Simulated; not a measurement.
# KSO2F: the cost of one run

Computed with an electronic-structure code (DFT PBEsol, scalar-relativistic, plane waves, PAW, unless a step's input says otherwise).

2 further runs of the same task are left out: 1 that didn't finish, 1 set aside as unsound or not needed.

### Step 1. The starting structure

The structure is tetragonal, space group P4/nmm (No. 129). Conventional cell: a = 3.893 Å, b = 3.893 Å, c = 12.407 Å, α = 90.00°, β = 90.00°, γ = 90.00°. Around K (site symmetry 4mm) lie 4 F at 2.30 Å. S (site symmetry 4mm) is surrounded by 2 O at 2.34 to 2.48 Å. O (site symmetry 4mm) has 5 S at 2.48 to 2.76 Å as nearest neighbours. O (site symmetry 4mm) has 1 S at 2.34 Å as nearest neighbours. F (site symmetry -4m2) has 4 K at 2.30 Å as nearest neighbours.

Structure file:

```
K S O F
1.0
     3.89259    0.00000    0.00000
     0.00000    3.89259    0.00000
     0.00000    0.00000   12.40727
K S O F
2 2 4 2
Cartesian
  1.9463 0.0000 1.2230
  0.0000 1.9463 11.1843
  1.9463 0.0000 7.5419
  0.0000 1.9463 4.8654
  1.9463 0.0000 5.0622
  0.0000 1.9463 7.3451
  1.9463 0.0000 9.8774
  0.0000 1.9463 2.5298
  0.0000 0.0000 0.0000
  1.9463 1.9463 0.0000
```

(A quick probe on a coarse mesh, which set the mesh and smearing, is not shown.)

### Step 3. Coarse relaxation

input.yaml

```yaml
crystal:
  lattice:
    - [3.8925924925, 0.0, 0.0]
    - [0.0, 3.8925924925, 0.0]
    - [0.0, 0.0, 12.4072714626]
  atoms:
    - { symbol: K, position: [0.5, 0.0, 0.09857] }
    - { symbol: K, position: [0.0, 0.5, 0.90143] }
    - { symbol: S, position: [0.5, 0.0, 0.60786] }
    - { symbol: S, position: [0.0, 0.5, 0.39214] }
    - { symbol: O, position: [0.5, 0.0, 0.408], spin: -0.75 }
    - { symbol: O, position: [0.0, 0.5, 0.592], spin: -0.75 }
    - { symbol: O, position: [0.5, 0.0, 0.7961], spin: 1.27 }
    - { symbol: O, position: [0.0, 0.5, 0.2039], spin: 1.27 }
    - { symbol: F, position: [0.0, 0.0, 0.0], spin: 0.27 }
    - { symbol: F, position: [0.5, 0.5, 0.0], spin: 0.27 }
basis:
  ecutwfc: 420
kpoints:
  mp_grid: { grid: [4, 4, 2] }
hamiltonian:
  xc: pbesol
scf:
  occupations: { method: gaussian, width: 0.1 }
  lower_state_search: "off"
output:
  forces: true
  stress: true
  eigenvalues: true
  populations: true
magnetization:
  spin_polarized: true
relax:
  adjacent_minimum: "off"
  f_tol: 0.04
  max_steps: 70
  cell: { stress_tol: 0.4 }
```

Launch:

```sh
$ dft run input.yaml --threads 1 --pin off --max-ram 2560MiB --backend cpu --events-out ev --progress --plain --runs-dir out
```

What time and memory should one allow on 1 thread of Intel Xeon Platinum 8375C at 2.90GHz (Ice Lake), shared host?

About 8 min, with a peak of 0.6 GiB.
